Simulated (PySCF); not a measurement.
# revPBE/def2-TZVPPD (core potential) run of InCl (SMILES [Cl][In])

Aim: the vertical singlet–triplet gap of InCl at revPBE/def2-TZVPPD (core potential), from 2 runs. Input form: a Python script.

The results are computed with PySCF 2.14.0.

3 further runs of the same task are left out: 1 that didn't finish, 2 set aside as unsound or not needed.

## Step 1: The molecule

InCl: 2 atoms, total charge 0, spin state singlet. As SMILES, `[Cl][In]`. The shape is that of a PBE0-D4/def2-TZVP optimisation.

Bond lengths: Cl1–In2 2.414 Å.

## Step 2: The energy at revPBE/def2-TZVPPD (core potential)

Contents of start.xyz:

```xyz
2

Cl     0.000000     0.000000    -0.013930
In     0.000000     0.000000     2.399590
```

Contents of input.py:

```python
from pyscf import gto, dft

molecule = gto.Mole()
molecule.atom = 'start.xyz'
molecule.basis = 'def2-tzvppd'
molecule.verbose = 3
molecule.max_memory = 1860
molecule.ecp = {'In': 'def2-svp'}
molecule.build()

myscf = dft.RKS(molecule, xc='revpbe')
myscf.conv_tol = 1e-10
myscf.grids.level = 5
myscf.kernel()
if not myscf.converged:
    myscf = myscf.newton().run(myscf.mo_coeff, myscf.mo_occ)

etot = myscf.e_tot
print(f'total energy: {etot:.8f} hartree')
```

On the command line:

```console
OMP_NUM_THREADS=1 python input.py
```

The program printed:

```text
converged SCF energy = -650.403148105324
total energy: -650.40314811 hartree
```

Wall time 7.8 s (1 thread of Arm Neoverse V2, shared host); peak memory 0.52 GiB.

## Step 3: The triplet

Contents of geometry.xyz:

```xyz
2
ClIn
Cl     0.000000     0.000000    -0.013930
In     0.000000     0.000000     2.399590
```

Contents of job.py:

```python
from pyscf import gto, dft

system = gto.Mole()
system.atom = 'geometry.xyz'
system.max_memory = 1860
system.verbose = 3
system.spin = 2
system.ecp = {'In': 'def2-svp'}
system.basis = 'def2-tzvppd'
system.build()

mf = dft.UKS(system, xc='revpbe')
mf.grids.level = 5
mf.conv_tol = 1e-10
mf.kernel()
if not mf.converged:
    mf = mf.newton().run(mf.mo_coeff, mf.mo_occ)

energy = mf.e_tot
print('Final energy', energy)
```

On the command line:

```console
OMP_NUM_THREADS=1 python job.py
```

The program printed:

```text
WARN: HOMO -0.483925348438996 >= LUMO -0.587069247868446

WARN: HOMO -0.128925677451376 >= LUMO -0.276487281585964

WARN: HOMO -0.0862974324104557 >= LUMO -0.178253571748584

WARN: HOMO -0.101937355314667 >= LUMO -0.224980023958032

WARN: HOMO -0.126457913176408 >= LUMO -0.242501244570588

WARN: HOMO -0.121211510897485 >= LUMO -0.236252786556334

WARN: HOMO -0.118884689956322 >= LUMO -0.234029886272547

WARN: HOMO -0.119098695972282 >= LUMO -0.233871091697009

WARN: HOMO -0.118980583336235 >= LUMO -0.233758683459181

WARN: HOMO -0.119003770896502 >= LUMO -0.233809383285048

WARN: HOMO -0.119001884156834 >= LUMO -0.233809305424921

WARN: HOMO -0.119000536154686 >= LUMO -0.23380878436852

WARN: HOMO -0.119000811686191 >= LUMO -0.233809065031289

converged SCF energy = -650.275346224397  <S^2> = 2.0028733  2S+1 = 3.0019149
Final energy -650.2753462243974
```

It took 15 s on 1 thread of Arm Neoverse V2, shared host; peak memory 0.54 GiB.

## Step 4: Summary of results

Level: revPBE/def2-TZVPPD (core potential).

| quantity | value |
| --- | --- |
| singlet: total energy | -650.40315 Eh |
| singlet: dipole moment | 3.43 D |
| singlet: HOMO energy | -6.29 eV |
| singlet: LUMO energy | -2.39 eV |
| singlet: HOMO–LUMO gap | 3.89 eV |
| triplet: total energy | -650.27535 Eh |
| triplet: dipole moment | 1.97 D |
| triplet: HOMO energy (highest over α and β) | -3.24 eV |
| triplet: ⟨S²⟩ | 2.003 |
| vertical energy of the triplet above the singlet | 3.478 eV |

What this shows: At this shape the triplet lies 3.48 eV (336 kJ/mol) above the singlet.
